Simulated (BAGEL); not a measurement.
# HF/6-31G(d) (density fitting with qzvpp-jkfit, spherical functions) run of Si2H6 (disilane)

Aim: the electronic atomisation energy of Si2H6 (disilane) at HF/6-31G* (density fitting with qzvpp-jkfit, spherical functions), from 3 runs. 

Program for the calculation: BAGEL 1.2.2.

9 further runs of the same task are left out: 9 set aside as unsound or not needed.

## Step 1: The structure to begin with

Si2H6 has 8 atoms, charge 0, and is taken as a singlet. As SMILES, `[SiH3][SiH3]`. The coordinates come from a PBE0-D4/def2-TZVP relaxation.

Bond lengths: Si1–Si2 2.338 Å, Si1–H3 1.488 Å, Si1–H4 1.488 Å, Si1–H5 1.488 Å, Si2–H6 1.488 Å, Si2–H7 1.488 Å, Si2–H8 1.488 Å. Some angles: Si1–Si2–H6 110.3°, Si1–Si2–H7 110.3°, Si1–Si2–H8 110.3°, Si2–Si1–H3 110.3°, Si2–Si1–H4 110.3°, Si2–Si1–H5 110.3°, H6–Si2–H7 108.7°, H6–Si2–H8 108.7°, H7–Si2–H8 108.7°, H3–Si1–H4 108.7°.

## Step 2: The energy at HF/6-31G(d) (density fitting with qzvpp-jkfit, spherical functions)

The input, calc.json:

```json
{ "bagel" : [

{
  "title" : "molecule",
  "basis" : "6-31gs.json",
  "df_basis" : "qzvpp-jkfit",
  "angstrom" : true,
  "geometry" : [
    { "atom" : "Si", "xyz" : [      -0.340500,       0.490200,      -1.004900 ] },
    { "atom" : "Si", "xyz" : [       0.363500,      -0.504400,       0.991000 ] },
    { "atom" : "H", "xyz" : [       0.833900,       0.948200,      -1.794900 ] },
    { "atom" : "H", "xyz" : [      -1.112900,      -0.483900,      -1.821900 ] },
    { "atom" : "H", "xyz" : [      -1.208000,       1.664100,      -0.717900 ] },
    { "atom" : "H", "xyz" : [       1.139000,       0.468600,       1.806300 ] },
    { "atom" : "H", "xyz" : [       1.228100,      -1.680500,       0.704000 ] },
    { "atom" : "H", "xyz" : [      -0.811000,      -0.959200,       1.782600 ] }
  ]
},

{
  "title" : "hf"
},

{
  "title" : "print",
  "file" : "orbitals.molden",
  "orbitals" : true
}

]}
```

The basis set 6-31G* is read from a file made from the Basis Set Exchange's data (not shown).

Launch:

```console
$ BAGEL_NUM_THREADS=1 BAGEL calc.json > calc.out
```

Log:

```text
* using 1 threads per process

  ===============================================================
  ===============================================================

  *** Geometry ***

  { "atom" : "Si", "xyz" : [     -0.643452,      0.926344,     -1.898986 ] },
  { "atom" : "Si", "xyz" : [      0.686915,     -0.953178,      1.872719 ] },
  { "atom" : "H", "xyz" : [      1.575843,      1.791838,     -3.391869 ] },
  { "atom" : "H", "xyz" : [     -2.103076,     -0.914438,     -3.442892 ] },
  { "atom" : "H", "xyz" : [     -2.282789,      3.144693,     -1.356634 ] },
  { "atom" : "H", "xyz" : [      2.152398,      0.885526,      3.413412 ] },
  { "atom" : "H", "xyz" : [      2.320773,     -3.175685,      1.330367 ] },
  { "atom" : "H", "xyz" : [     -1.532568,     -1.812625,      3.368626 ] },

  Number of auxiliary basis functions:      364

  Since a DF basis is specified, we compute 2- and 3-index integrals:
    o Being stored without compression. Storage requirement is 0.007 GB

  Number of basis functions:       48
  Number of electrons      :       34

    * METHOD: MOLECULE                             0.07

  *** RHF ***

  === Nuclear Repulsion ===
    90.7730811600

      * DIIS with orbital gradients will be used.

  === RHF iteration (6-31gs.json) ===
      0       -581.26121962          0.01074213           0.01
      1       -581.29904642          0.00315100           0.01
      2       -581.30244881          0.00051847           0.01
      3       -581.30254723          0.00010199           0.01
      4       -581.30255300          0.00001175           0.01
      5       -581.30255311          0.00000131           0.01
      6       -581.30255311          0.00000019           0.01
      7       -581.30255311          0.00000004           0.01
      8       -581.30255311          0.00000001           0.01
    * SCF iteration converged.

    * Permanent dipole moment:
           (    0.000060,    -0.000065,    -0.000070) a.u.

    * METHOD: HF                                   0.14

    * METHOD: PRINT                                0.00

  ===============================================================
```

Wall time 0.5 s (1 thread of Intel Xeon 6975P-C (Granite Rapids), shared host).

## Step 3: The H atom at the same level

The input, hf.json:

```json
{ "bagel" : [

{
  "title" : "molecule",
  "basis" : "6-31gs.json",
  "df_basis" : "qzvpp-jkfit",
  "angstrom" : true,
  "geometry" : [
    { "atom" : "H", "xyz" : [    0.000000,    0.000000,    0.000000 ] }
  ]
},
{ "title" : "uhf", "nopen" : 1 },
{ "title" : "print", "file" : "orbitals.molden", "orbitals" : true }

]}
```

The basis set 6-31G* is read from a file made from the Basis Set Exchange's data (not shown).

Run the same way, it converges to -0.49823 Eh (log not shown).

## Step 4: The Si atom, same level

The input, input.json:

```json
{ "bagel" : [

{
  "title" : "molecule",
  "basis" : "6-31gs.json",
  "df_basis" : "qzvpp-jkfit",
  "angstrom" : "true",
  "geometry" : [
    { "atom" : "Si", "xyz" : [    0.000000,    0.000000,    0.000000 ] }
  ]
},
{
  "title" : "uhf",
  "nopen" : 2
},
{
  "title" : "print",
  "file" : "orbitals.molden",
  "orbitals" : "true"
}

]}
```

The basis set 6-31G* is read from a file made from the Basis Set Exchange's data (not shown).

Run the same way, it converges to -288.83102 Eh (log not shown).

## Step 5: Outcome

Level: HF/6-31G* (density fitting with qzvpp-jkfit, spherical functions).

| quantity | value |
| --- | --- |
| molecule: total energy | -581.30255 Eh |
| molecule: dipole moment | 0.00 D |
| molecule: HOMO energy | -11.01 eV |
| molecule: LUMO energy | 3.83 eV |
| molecule: HOMO–LUMO gap | 14.84 eV |
| H atom: total energy | -0.49823 Eh |
| H atom: dipole moment | 0.00 D |
| H atom: ⟨S²⟩ | 0.750 |
| Si atom: total energy | -288.83102 Eh |
| Si atom: dipole moment | 0.00 D |
| Si atom: ⟨S²⟩ | 2.006 |
| electronic atomisation energy | 17.718 eV |

**Reading.** Taking the molecule apart into free atoms costs 17.72 eV (409 kcal/mol), before zero-point energy and without spin-orbit coupling. Hartree–Fock lacks the correlation of the bonding pairs, which as a rule makes this value much too low; in minimal bases other errors can mask that.
